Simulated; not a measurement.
# Y3Se: one candidate structure, part 3 of 3

Aim: relax Y3Se from this start, Na3As type (P6_3/mmc, No. 194), and see where it ends.

DFT PBE, scalar-relativistic, plane waves, PAW. The steps go on from the part before.

**4. The relaxation (candidate A)**


Input file input.yaml:

```yaml
crystal:
  lattice:
    - [5.3253375549, 0.0, 0.0]
    - [-2.6626687774, 4.6118776062, 0.0]
    - [0.0, 0.0, 9.1288986594]
  atoms:
    - { symbol: "Y", position: [0.0, 0.0, 0.25] }
    - { symbol: "Y", position: [0.0, 0.0, 0.75] }
    - { symbol: "Y", position: [0.3333333333, 0.6666666667, 0.5661601106] }
    - { symbol: "Y", position: [0.6666666667, 0.3333333333, 0.0661601106] }
    - { symbol: "Y", position: [0.3333333333, 0.6666666667, 0.9338398894] }
    - { symbol: "Y", position: [0.6666666667, 0.3333333333, 0.4338398894] }
    - { symbol: Se, position: [0.3333333333, 0.6666666667, 0.25] }
    - { symbol: Se, position: [0.6666666667, 0.3333333333, 0.75] }
basis:
  ecutwfc: 420
kpoints:
  mp_grid: { grid: [12, 12, 4] }
hamiltonian:
  xc: pbe
scf:
  occupations: { method: gaussian, width: 0.1 }
output:
  forces: true
  stress: true
  eigenvalues: true
relax:
  adjacent_minimum: "off"
  f_tol: 0.01
  max_steps: 80
  cell: { stress_tol: 0.05 }
```

Launch:

```bash
$ dft run input.yaml --threads 1 --pin off --max-ram 2560MiB --backend cpu --events-out ev --progress --plain --runs-dir out
```

The log of the run:

```text
Warning: RAYON_NUM_THREADS=1 ignored (pool sized by the plan → 1); use --threads N
Engine: dft, aarch64-unknown-linux-gnu
Pseudopotentials: kind: paw
Pseudopotential: Y, paw, valence charge 11, recommended cutoff 420 eV (normal), Y.paw
Pseudopotential: Se, paw, valence charge 16, recommended cutoff 420 eV (normal), Se.paw
Functional definition: PBE
  parameter kappa = 0.804
  parameter beta = 0.06672455060314922
  exchange = pbe_x(kappa = kappa, mu = beta*pi^2/3)
  correlation = pbe_c(beta = beta)
Crystal: 8 atoms, lattice volume = 224.204 Å³
Basis set: ecut = 420 eV, 4417 PW (Γ), exchange–correlation on 72×72×128 points (8 copies of the dense FFT grid, shifted against one another)
Bands: 59, of which v1, the nominal top of the filled ones, is band 49 counted from 1 (48 counted from 0)
Symmetry: 24 space group operations
Space group: P63/mmc (ITA 194), of the structure as read, at distance tolerance 6.1e-5 Å
k-points: 57 of 576
Non-local potential: Y, projectors of the file, l = 0: 3, l = 1: 2, l = 2: 2, l = 3: 1
Non-local potential: Se, projectors of the file, l = 0: 2, l = 1: 2, l = 2: 3, l = 3: 1
PAW form: soft (Blöchl's): semilocal exchange-correlation on the pseudo side does not see the compensation charge
PAW one-centre angular grid: Y, 590 points (default); XC on 64 Gauss nodes
PAW one-centre angular grid: Se, 590 points (default); XC on 64 Gauss nodes
Initial density: superposition of atomic densities (neutral atoms: chi_scale 0, normalization atom), corrected by the library's trained network
Initial wavefunctions: pseudopotential atomic-orbital guess
Functional: x = pbe(κ = 0.804, μ = 0.2195149727645171), c = pbe(β = 0.06672455060314922)
SCF iter   1: F=—  HF=-34032.906840 eV  |F-HF|=—  |Δ(HF+E_count)|=         —  Δρ=3.67e-3  dr2=3.47e-2  ethr=1.77e-3  ⟨swp⟩=6.5  Hψ=12957  notcnv=0
preconditioner: auto → Kerker (q_TF=auto, 2.377 Å⁻¹)  [metal: Δε(μ)=0.004 eV  Ē_g=3.465 eV  σ=0.100 eV  W_gap=0.02  n_scr=42 (ndim 8)  ℏωp=12.6 eV  f_vac=0.000  D(μ)=12.84/eV (n_scr^D=134)]
SCF iter   2: F=—  HF=-34032.904279 eV  |F-HF|=—  |Δ(HF+E_count)|=   2.56e-3  Δρ=2.27e-3  dr2=1.38e-2  ethr=3.54e-5  ⟨swp⟩=1.9  Hψ=4099  notcnv=0
SCF iter   3: F=—  HF=-34032.902965 eV  |F-HF|=—  |Δ(HF+E_count)|=   1.31e-3  Δρ=4.38e-4  dr2=7.47e-4  ethr=1.41e-5  ⟨swp⟩=2.0  Hψ=4158  notcnv=0
SCF iter   4: F=—  HF=-34032.902895 eV  |F-HF|=—  |Δ(HF+E_count)|=   7.04e-5  Δρ=1.61e-4  dr2=7.76e-5  ethr=7.62e-7  ⟨swp⟩=2.0  Hψ=6095  notcnv=0
SCF iter   5: F=—  HF=-34032.903153 eV  |F-HF|=—  |Δ(HF+E_count)|=   2.58e-4  Δρ=6.07e-5  dr2=1.74e-5  ethr=7.92e-8  ⟨swp⟩=2.0  Hψ=6036  notcnv=0
SCF iter   6: F=—  HF=-34032.903148 eV  |F-HF|=—  |Δ(HF+E_count)|=   4.99e-6  Δρ=2.56e-5  dr2=2.87e-6  ethr=1.78e-8  ⟨swp⟩=2.0  Hψ=6052  notcnv=0
SCF iter   7: F=—  HF=-34032.903147 eV  |F-HF|=—  |Δ(HF+E_count)|=   5.29e-7  Δρ=6.48e-6  dr2=1.44e-7  ethr=2.93e-9  ⟨swp⟩=2.0  Hψ=4139  notcnv=0
SCF iter   8: F=-34032.903147 eV  HF=-34032.903147 eV  |F-HF|=2.11e-10  |Δ(HF+E_count)|=   1.01e-8  Δρ=1.65e-6  dr2=8.01e-9  ethr=1.02e-10  ⟨swp⟩=9.5  Hψ=11082  notcnv=0
SCF 1 converged in 8 iterations: F = -34032.903147 eV  dr2 = 8.01e-9
relax step   1: F+E_penalty+E_count = -34032.90314711 eV  Δ(F+E_penalty+E_count) = +0.000e0 eV  max|allowed force component| = 5.160e-2 eV/Å  Δτ_max = 0.0000 Å  P = +0.090 GPa  Ω = 224.204 Å³  (8 SCF iters, dr2 threshold 1.00e-7 eV, accepted)
Crystal: 8 atoms, lattice volume = 224.794 Å³
Basis set: ecut = 420 eV, 4393 PW (Γ), exchange–correlation on 72×72×128 points (8 copies of the dense FFT grid, shifted against one another)
Initial density: handed on by an earlier stage of this run
Initial wavefunctions: those handed on with the density
iter 1 solved again at ethr=8.56e-6 eV; its pass at ethr=3.10e-3 eV (dr2=8.39e-3 eV) is discarded
SCF iter   1: F=—  HF=-34032.908824 eV  |F-HF|=—  |Δ(HF+E_count)|=         —  Δρ=1.26e-3  dr2=8.69e-3  ethr=8.56e-6  ⟨swp⟩=2.1  Hψ=13895  notcnv=0
preconditioner: auto → Kerker (q_TF=auto, 2.376 Å⁻¹)  [metal: Δε(μ)=0.011 eV  Ē_g=3.460 eV  σ=0.100 eV  W_gap=0.06  n_scr=42 (ndim 8)  ℏωp=12.6 eV  f_vac=0.000  D(μ)=12.77/eV (n_scr^D=134)]
SCF iter   2: F=—  HF=-34032.907463 eV  |F-HF|=—  |Δ(HF+E_count)|=   1.36e-3  Δρ=6.67e-4  dr2=2.37e-3  ethr=8.56e-6  ⟨swp⟩=1.3  Hψ=3422  notcnv=0
SCF iter   3: F=—  HF=-34032.906934 eV  |F-HF|=—  |Δ(HF+E_count)|=   5.29e-4  Δρ=1.45e-4  dr2=9.58e-5  ethr=2.42e-6  ⟨swp⟩=2.4  Hψ=4615  notcnv=0
SCF iter   4: F=—  HF=-34032.907171 eV  |F-HF|=—  |Δ(HF+E_count)|=   2.37e-4  Δρ=6.94e-5  dr2=1.55e-5  ethr=9.78e-8  ⟨swp⟩=2.0  Hψ=6157  notcnv=0
SCF iter   5: F=—  HF=-34032.907170 eV  |F-HF|=—  |Δ(HF+E_count)|=   1.54e-6  Δρ=2.58e-5  dr2=2.23e-6  ethr=1.58e-8  ⟨swp⟩=2.1  Hψ=6195  notcnv=0
SCF iter   6: F=-34032.907169 eV  HF=-34032.907169 eV  |F-HF|=9.19e-8  |Δ(HF+E_count)|=   2.94e-7  Δρ=6.36e-6  dr2=1.58e-7  ethr=5.51e-10  ⟨swp⟩=5.8  Hψ=11856  notcnv=0
SCF 2 converged in 6 iterations: F = -34032.907169 eV  dr2 = 1.58e-7
relax step   2: F+E_penalty+E_count = -34032.90716921 eV  Δ(F+E_penalty+E_count) = -4.022e-3 eV  max|allowed force component| = 6.937e-3 eV/Å  Δτ_max = 0.0137 Å  P = +0.007 GPa  Ω = 224.794 Å³  energy of the carried Pulay correction = -1.690e-5 eV  (6 SCF iters, dr2 threshold 5.40e-7 eV, accepted)
Initial wavefunctions: pseudopotential atomic-orbital guess (no wavefunctions were taken with the density)
iter 1 solved again at ethr=4.88e-7 eV; its pass at ethr=3.10e-3 eV (dr2=4.78e-4 eV) is discarded
SCF iter   1: F=—  HF=-34032.906658 eV  |F-HF|=—  |Δ(HF+E_count)|=         —  Δρ=1.50e-4  dr2=1.18e-6  ethr=4.88e-7  ⟨swp⟩=3.0  Hψ=20507  notcnv=0
preconditioner: auto → Kerker (q_TF=auto, 2.376 Å⁻¹)  [metal: Δε(μ)=0.005 eV  Ē_g=3.449 eV  σ=0.100 eV  W_gap=0.03  n_scr=42 (ndim 8)  ℏωp=12.6 eV  f_vac=0.000  D(μ)=12.79/eV (n_scr^D=134)]
SCF iter   2: F=—  HF=-34032.907118 eV  |F-HF|=—  |Δ(HF+E_count)|=   4.60e-4  Δρ=7.61e-5  dr2=3.25e-7  ethr=1.20e-9  ⟨swp⟩=2.0  Hψ=5449  notcnv=0
SCF iter   3: F=—  HF=-34032.907184 eV  |F-HF|=—  |Δ(HF+E_count)|=   6.68e-5  Δρ=1.20e-6  dr2=3.45e-9  ethr=3.32e-10  ⟨swp⟩=2.0  Hψ=3643  notcnv=0
SCF iter   4: F=—  HF=-34032.907184 eV  |F-HF|=—  |Δ(HF+E_count)|=  1.02e-10  Δρ=6.01e-7  dr2=1.37e-9  ethr=3.52e-12  ⟨swp⟩=2.0  Hψ=6206  notcnv=0
SCF iter   5: F=—  HF=-34032.907184 eV  |F-HF|=—  |Δ(HF+E_count)|=  8.00e-11  Δρ=2.24e-7  dr2=2.25e-10  ethr=1.39e-12  ⟨swp⟩=2.0  Hψ=6084  notcnv=0
SCF iter   6: F=-34032.907184 eV  HF=-34032.907184 eV  |F-HF|=0.00e0  |Δ(HF+E_count)|=  2.91e-11  Δρ=8.98e-8  dr2=1.71e-11  ethr=1.00e-12  ⟨swp⟩=4.7  Hψ=10357  notcnv=0
SCF 3 converged in 6 iterations: F = -34032.907184 eV  dr2 = 1.71e-11
relax step   3: F+E_penalty+E_count = -34032.90718436 eV  Δ(F+E_penalty+E_count) = -1.515e-5 eV  max|allowed force component| = 7.071e-3 eV/Å  Δτ_max = 0.0000 Å  P = +0.007 GPa  Ω = 224.794 Å³  stress off target by 1.36e-2 GPa  SCF on the basis re-selected at this cell (its energy is not comparable with the rows above)  (6 SCF iters)
basis re-selected at this cell: Δ(F+E_penalty+E_count) = -1.515e-5 eV, ΔP = -0.000 GPa vs the last step (what re-selecting the basis moved, of the pressure what is left beyond the Pulay correction that the steps carried, after the strain that the cell walked since its last selection, with what the two solves' SCF thresholds leave and, on support functions, any second-order correction that the steps lacked; it is no measure of the basis error at this ecutwfc). This SCF's stress stands 1.36e-2 GPa from its target on what of the cell is left free (relax.cell.stress_tol is 5.00e-2 GPa) and its largest allowed force component is 7.07e-3 eV/Å (relax.f_tol is 1.00e-2 eV/Å): within both
SCF converged after 6 iterations
Free energy (F): -34032.907184 eV
Harris-Foulkes:  -34032.907184 eV  (|F-HF|=0.00e0)
Internal energy: -34032.843232 eV  (E = F + TS)
E sigma→0 (E₀):  -34032.875208 eV
Entropy (-TS):   -0.063952 eV (-7.994 meV/atom)
Fermi energy:    10.667243 eV
--- Per-component energies (eV) ---
  E_band       = -1382.579467
  E_kinetic    = 2071.891783
  E_local      = -8783.963933  (includes V_loc(G=0)·N_el)
  E_nonlocal   = -887.629896
  E_hartree    = 3747.452006
  E_xc         = -1249.464547
  E_vxc        = -1392.616977  (∫ρ·V_xc dr)
  E_paw        = -20776.902100  (= ΣΔE_a)
  E_vpaw       = 114.836574  (= ΣTr[D̂ρ^β])
  E_aug_tail   = -0.001169  (compensation charges beyond the density's cutoff)
  E_ewald      = -8154.225378
  E_smearing   = -0.063952  (= −TS)
  E_closure    = 0.000000  (closes the sum)
  Σ components = -34032.907184   (vs F -34032.907184, Δ=0.00e0)
--- Forces (eV/Å), atoms counted from 1 ---
  atom   1  Y     -0.00000000     0.00000000     0.00000000
  atom   2  Y      0.00000000    -0.00000000    -0.00000000
  atom   3  Y      0.00000000     0.00000000    -0.00707056
  atom   4  Y     -0.00000000    -0.00000000    -0.00707056
  atom   5  Y      0.00000000     0.00000000     0.00707056
  atom   6  Y      0.00000000    -0.00000000     0.00707056
  atom   7  Se     0.00000000     0.00000000     0.00000000
  atom   8  Se    -0.00000000    -0.00000000    -0.00000000
  max |Σ_I F_I| component: 9.25e-18 eV/Å
--- Stress (GPa, compression-positive) ---
        0.003142       0.000000      -0.000000
        0.000000       0.003142      -0.000000
       -0.000000      -0.000000       0.013619
  P = ⅓ Tr σ = 0.0066 GPa (0.066 kbar)
--- Band table (eV; the first three rows and the last of 57) ---
  k-point 0: bands = ["-37.9963", "-37.9963", "-37.9963", "-37.9963", "-37.9554", "-37.9554", "-37.9554", "-37.9554", "-37.9507", "-37.9507", "-32.2192", "-32.1857", "-32.1543", "-32.1231", "-32.0960", "-32.0942", "-12.4315", "-12.4315", "-12.3599", "-12.3599", "-12.3477", "-12.3422", "-12.2659", "-12.2659", "-12.1668", "-12.1436", "-12.1436", "-12.1264", "-12.0703", "-12.0058", "-12.0058", "-11.9884", "-11.9549", "-11.9549", "-3.2176", "-3.0452", "5.7897", "6.1164", "6.1164", "6.4686", "6.4686", "6.4919", "7.6573", "9.4297", "9.9077", "9.9077", "10.0867", "10.5595", "10.5595", "10.5932", "10.5932", "10.6376", "11.0177", "11.0177", "11.9042", "12.5395", "12.5395", "12.7519", "12.7519"]
  k-point 1: bands = ["-37.9963", "-37.9963", "-37.9963", "-37.9963", "-37.9554", "-37.9554", "-37.9554", "-37.9554", "-37.9507", "-37.9507", "-32.2158", "-32.1937", "-32.1466", "-32.1260", "-32.0958", "-32.0946", "-12.4244", "-12.4244", "-12.3769", "-12.3769", "-12.3446", "-12.3406", "-12.2434", "-12.2434", "-12.1627", "-12.1613", "-12.1613", "-12.1337", "-12.0596", "-12.0015", "-11.9951", "-11.9951", "-11.9603", "-11.9603", "-3.1890", "-3.0669", "5.7879", "6.1646", "6.1646", "6.2190", "6.4134", "6.4134", "8.0507", "9.5556", "9.7348", "9.9754", "9.9754", "10.4465", "10.4465", "10.5919", "10.6178", "10.6178", "10.9393", "10.9393", "12.5418", "12.6845", "12.6845", "12.8550", "12.8550"]
  k-point 2: bands = ["-37.9963", "-37.9963", "-37.9963", "-37.9963", "-37.9554", "-37.9554", "-37.9554", "-37.9554", "-37.9507", "-37.9507", "-32.2065", "-32.2065", "-32.1345", "-32.1345", "-32.0953", "-32.0953", "-12.4045", "-12.4045", "-12.4045", "-12.4045", "-12.3403", "-12.3403", "-12.2009", "-12.2009", "-12.2009", "-12.2009", "-12.1499", "-12.1499", "-12.0317", "-12.0317", "-11.9754", "-11.9754", "-11.9754", "-11.9754", "-3.1245", "-3.1245", "5.8979", "5.8979", "6.2856", "6.2856", "6.2856", "6.2856", "8.7780", "8.7780", "10.1754", "10.1754", "10.1754", "10.1754", "10.2617", "10.2617", "10.7687", "10.7687", "10.7687", "10.7687", "12.8998", "12.8998", "12.8998", "12.8998", "13.5815"]
  k-point 56: bands = ["-37.9963", "-37.9963", "-37.9963", "-37.9963", "-37.9554", "-37.9554", "-37.9554", "-37.9554", "-37.9507", "-37.9507", "-32.1606", "-32.1606", "-32.1399", "-32.1399", "-32.1357", "-32.1357", "-12.4601", "-12.4601", "-12.4528", "-12.4528", "-12.4297", "-12.4297", "-12.2109", "-12.2109", "-12.1033", "-12.1033", "-12.0960", "-12.0960", "-12.0475", "-12.0475", "-11.9831", "-11.9831", "-11.9231", "-11.9231", "-3.0018", "-3.0018", "5.8927", "5.8927", "5.9561", "5.9561", "6.6220", "6.6220", "9.5237", "9.5237", "9.5353", "9.5353", "10.4348", "10.4348", "11.1322", "11.1322", "11.3416", "11.3416", "11.3536", "11.3536", "12.0762", "12.0762", "12.0821", "12.0821", "12.7571"]
--- Relaxed structure (2 steps of the walk, 2 accepted, 1 SCFs on fresh bases) ---
  F+E_penalty+E_count = -34032.90718436 eV   max|allowed force component| = 7.071e-3 eV/Å   (the final SCF, on the basis selected at the relaxed cell)
  cell:  # Å, volume = 224.7937 Å³
    - [5.3150575120825385, -2.881180220012758e-11, -2.81377009651658e-35]
    - [-2.657528756016317, 4.602974828053201, 5.062079624203884e-35]
    - [0.0, 7.235209542248559e-35, 9.188349652672754]
  atoms:
    - { symbol: Y, position: [-4.091105438350569e-34, 1.0701054762785246e-34, 0.25] }
    - { symbol: Y, position: [2.51057546328432e-34, -1.157105921516396e-34, 0.7500000000000001] }
    - { symbol: Y, position: [0.33333333333333326, 0.6666666666666665, 0.5646636123168776] }
    - { symbol: Y, position: [0.6666666666666665, 0.3333333333333333, 0.06466361231687745] }
    - { symbol: Y, position: [0.33333333333333326, 0.6666666666666665, 0.9353363876831224] }
    - { symbol: Y, position: [0.6666666666666665, 0.3333333333333333, 0.43533638768312255] }
    - { symbol: Se, position: [0.33333333333333326, 0.6666666666666665, 0.25] }
    - { symbol: Se, position: [0.6666666666666665, 0.3333333333333333, 0.7500000000000001] }
```

Wall time 2.5 min (1 thread of Arm Neoverse V1, shared host); peak memory 0.8 GiB.

Step by step:

| step | energy from step 1 (eV/cell) | largest force component (eV/Å) | pressure (GPa) | volume (Å³) |
| --- | --- | --- | --- | --- |
| 1 | 0.0000 | 0.0516 | 0.09 | 224.20 |
| 2 | -0.0040 | 0.0069 | 0.01 | 224.79 |
| 3 | -0.0040 | 0.0071 | 0.01 | 224.79 |

Step 1 is the start. Step 3 repeats the geometry before it on a plane-wave basis chosen anew for that cell, so its energy need not be comparable with the rows above.

|  | before | after | change |
| --- | --- | --- | --- |
| a (Å) | 5.325 | 5.315 | -0.2 % |
| b (Å) | 5.325 | 5.315 | -0.2 % |
| c (Å) | 9.129 | 9.188 | +0.7 % |
| volume (Å³/atom) | 28.03 | 28.10 | +0.3 % |
| shortest distance (Å) | 2.886 | 2.891 | +0.2 % |
| space group (0.01 Å) | P6_3/mmc | P6_3/mmc | same |

Forces and stress were held to the start's 24 operations: a distortion of lower symmetry was not tested.

**5. Ranking**

What follows sums up all 3 parts.

Formation energies count from the elements, computed with the same settings in runs not shown here.

Rows marked E are candidates relaxed earlier by the same steps.

```
candidate                                 start  space group at the end  atoms  volume (Å³/atom)  energy above the lowest (meV/atom)  gap on the mesh (eV)  formation energy (eV/atom)
       E1  TiAl3 (D0_22) type (I4/mmm, No. 139)                  I4/mmm      4             27.32                                 0.0                  0.00                      -0.370
        A        Na3As type (P6_3/mmc, No. 194)                P6_3/mmc      8             28.10                                32.2                  0.00                      -0.338
       E2    Cu3Au (L1_2) type (Pm-3m, No. 221)                   Pm-3m      4             26.24                                38.6                  0.00                      -0.331
```

In words: The lowest is E1, in I4/mmm; A follows 32 meV/atom higher. The ranking holds among these candidates alone. With -0.37 eV/atom the lowest lies under the elements, which doesn't yet make it stable against other compounds of them.
